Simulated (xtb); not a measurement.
# GFN2-xTB run of C3H3O (SMILES C#CC[O])

Aim: the electronic atomisation energy of C3H3O at GFN2-xTB, from 4 runs. 

The calculation is run with xtb 6.7.1.

8 further runs of the same task are left out: 8 set aside as unsound or not needed.

### 1 The molecule

The species is C3H3O (7 atoms), meant as a doublet with charge 0. SMILES: `C#CC[O]`. Geometry: relaxed at PBE0-D4/def2-TZVP.

Bond lengths: C1–C2 1.199 Å, C2–C3 1.462 Å, C3–O4 1.355 Å, C1–H5 1.065 Å, C3–H6 1.107 Å, C3–H7 1.107 Å. Angles: C1–C2–C3 179.6°, C2–C3–O4 116.9°, C2–C1–H5 179.6°, C2–C3–H6 110.2°, C2–C3–H7 110.2°, O4–C3–H6 107.9°, O4–C3–H7 107.9°, H6–C3–H7 102.7°.

### 2 Energy and forces at GFN2-xTB

File in.coord:

```
$coord angs
    -1.2165000     0.8397000    -0.8978000  C
    -0.3697000     0.2540000    -0.2825000  C
     0.6692000    -0.4515000     0.4658000  C
     0.3478000    -1.6726000     0.9572000  O
    -1.9733000     1.3533000    -1.4427000  H
     1.5792000    -0.5628000    -0.1544000  H
     1.0244000     0.1720000     1.3086000  H
$end
```

Run with:

```console
$ xtb in.coord --uhf 1 --grad > out.txt 2> xtb.err
```

The log of the run, shortened:

```text
* xtb version 6.7.1
[...]
          :  # basis functions                  19          :
[...]
          :  # electrons                        21          :
[...]
          :  Hamiltonian                  GFN2-xTB          :
[...]
          :  net charge                          0          :
          :  unpaired electrons                  1          :
[...]
   *** convergence criteria satisfied after 12 iterations ***
[...]
         ::                     SUMMARY                     ::
         :::::::::::::::::::::::::::::::::::::::::::::::::::::
         :: total energy             -11.835371645240 Eh    ::
         :: gradient norm              0.046254520527 Eh/a0 ::
         :: HOMO-LUMO gap              5.766182470120 eV    ::
         ::.................................................::
         :: SCC energy               -12.029460330281 Eh    ::
         :: -> isotropic ES            0.030319947326 Eh    ::
         :: -> anisotropic ES         -0.000763759740 Eh    ::
         :: -> anisotropic XC          0.008196795090 Eh    ::
         :: -> dispersion             -0.002507254187 Eh    ::
         :: repulsion energy           0.194088685041 Eh    ::
         :: add. restraining           0.000000000000 Eh    ::
         :: total charge              -0.000000000000 e     ::
         :::::::::::::::::::::::::::::::::::::::::::::::::::::
[...]
        11        1.0004           -0.3996282             -10.8744 (HOMO)
        12                         -0.1877249              -5.1083 (LUMO)
[...]
     #   Z          covCN         q      C6AA      α(0)
     1   6 C        1.908    -0.072    33.071     9.287
     2   6 C        1.960    -0.017    31.532     9.068
     3   6 C        3.677     0.128    18.701     6.195
     4   8 O        0.854    -0.381    21.316     6.190
     5   1 H        0.927     0.099     1.790     2.092
     6   1 H        0.922     0.122     1.601     1.979
     7   1 H        0.922     0.122     1.601     1.979
[...]
     #   Z sym  total        # sym  WBO       # sym  WBO       # sym  WBO
 ---------------------------------------------------------------------------
     1   6 C    3.964 --     2 C    2.841     5 H    0.965     4 O    0.107
     2   6 C    3.976 --     1 C    2.841     3 C    1.038
     3   6 C    3.977 --     4 O    1.236     2 C    1.038     6 H    0.837
                             7 H    0.837
     4   8 O    1.577 --     3 C    1.236     1 C    0.107
     5   1 H    0.990 --     1 C    0.965
     6   1 H    0.976 --     3 C    0.837
     7   1 H    0.976 --     3 C    0.837
 ---------------------------------------------------------------------------
[...]
molecular dipole:
                 x           y           z       tot (Debye)
 q only:        0.317       1.138      -0.451
   full:        0.390       1.313      -0.512       3.716
molecular quadrupole (traceless):
[...]
          | TOTAL ENERGY              -11.835371645240 Eh   |
          | GRADIENT NORM               0.046254520527 Eh/α |
          | HOMO-LUMO GAP               5.766182470120 eV   |
           -------------------------------------------------
[...]
```

Standard error:

```text
normal termination of xtb
```

It took 0.026 s on 1 thread of Intel Xeon 6975P-C (Granite Rapids), shared host.

### 3 The C atom: the energy at GFN2-xTB

File .CHRG:

```
0
```

File .UHF:

```
2
```

File geom.xyz:

```xyz
1
start
C      0.00000000     0.00000000     0.00000000
```

Run the same way, it converges to -1.79330 Eh (log not shown).

### 4 The H atom: the energy at GFN2-xTB

File geom.xyz:

```xyz
1

H      0.000000     0.000000     0.000000
```

Run with:

```console
$ xtb geom.xyz -c 0 -u 1 --json > geom.out 2> xtb.err
```

The log of the run, shortened:

```text
* xtb version 6.7.1
[...]
          :  # basis functions                   1          :
[...]
          :  # electrons                         1          :
[...]
          :  Hamiltonian                  GFN2-xTB          :
[...]
          :  net charge                          0          :
          :  unpaired electrons                  1          :
[...]
   *** convergence criteria satisfied after 3 iterations ***
[...]
         ::                     SUMMARY                     ::
         :::::::::::::::::::::::::::::::::::::::::::::::::::::
         :: total energy              -0.393482763936 Eh    ::
         :: gradient norm              0.000000000000 Eh/a0 ::
         :: HOMO-LUMO gap              0.000000000000 eV    ::
         ::.................................................::
         :: SCC energy                -0.393482763936 Eh    ::
         :: -> isotropic ES            0.000000000000 Eh    ::
         :: -> anisotropic ES          0.000000000000 Eh    ::
         :: -> anisotropic XC          0.000000000000 Eh    ::
         :: -> dispersion              0.000000000000 Eh    ::
         :: repulsion energy           0.000000000000 Eh    ::
         :: add. restraining           0.000000000000 Eh    ::
         :: total charge               0.000000000000 e     ::
         :::::::::::::::::::::::::::::::::::::::::::::::::::::
[...]
         1        1.0000           -0.3934828             -10.7072 (HOMO)
      -------------------------------------------------------------
[...]
     #   Z          covCN         q      C6AA      α(0)
     1   1 H        0.000     0.000     7.620     5.048
 Mol. C6AA /au·bohr⁶  :          7.620475
 Mol. C8AA /au·bohr⁸  :         92.118965
 Mol. α(0) /au        :          5.047619
[...]
molecular dipole:
                 x           y           z       tot (Debye)
 q only:        0.000       0.000       0.000
   full:        0.000       0.000       0.000       0.000
molecular quadrupole (traceless):
[...]
          | TOTAL ENERGY               -0.393482763936 Eh   |
          | GRADIENT NORM               0.000000000000 Eh/α |
          | HOMO-LUMO GAP              10.707211000000 eV   |
           -------------------------------------------------
[...]
```

Standard error:

```text
normal termination of xtb
```

Wall time 0.027 s (1 thread of Intel Xeon 6975P-C (Granite Rapids), shared host).

### 5 The O atom: a single-point energy at GFN2-xTB

File struc.xyz:

```xyz
1
start
O      0.00000000     0.00000000     0.00000000
```

Run the same way, it converges to -3.76761 Eh (log not shown).

### 6 Summary of results

Level: GFN2-xTB.

```
                                quantity         value
                  molecule: total energy  -11.83537 Eh
                 molecule: dipole moment        3.72 D
   molecule: HOMO energy (partly filled)     -10.87 eV
                   molecule: LUMO energy      -5.11 eV
             molecule: dispersion energy  -6.58 kJ/mol
      molecule: largest force on an atom    1.703 eV/Å
molecule: mean polarisability (D4 model)    36.8 bohr³
                    C atom: total energy   -1.79330 Eh
                   C atom: dipole moment        0.00 D
     C atom: HOMO energy (partly filled)     -12.88 eV
                     C atom: LUMO energy     -12.88 eV
  C atom: mean polarisability (D4 model)    12.3 bohr³
                    H atom: total energy   -0.39348 Eh
                   H atom: dipole moment        0.00 D
     H atom: HOMO energy (partly filled)     -10.71 eV
  H atom: mean polarisability (D4 model)     5.0 bohr³
                    O atom: total energy   -3.76761 Eh
                   O atom: dipole moment        0.00 D
     O atom: HOMO energy (partly filled)     -15.50 eV
  O atom: mean polarisability (D4 model)     5.2 bohr³
           electronic atomisation energy     41.019 eV
```

The method runs without spin polarisation, so open shells lack the exchange term that lowers high spin: such energies come out too high. The largest force (molecule) is 1.70 eV/Å: the shape isn't a stationary point for this species at this level. Taking the molecule apart into free atoms costs 41.02 eV (946 kcal/mol), before zero-point energy and without spin-orbit coupling. Tight-binding and semi-empirical models aren't fitted to free atoms, so this value can be far from the true one. Mulliken charges (molecule) run from -0.38 on O4 to +0.13 on C3.
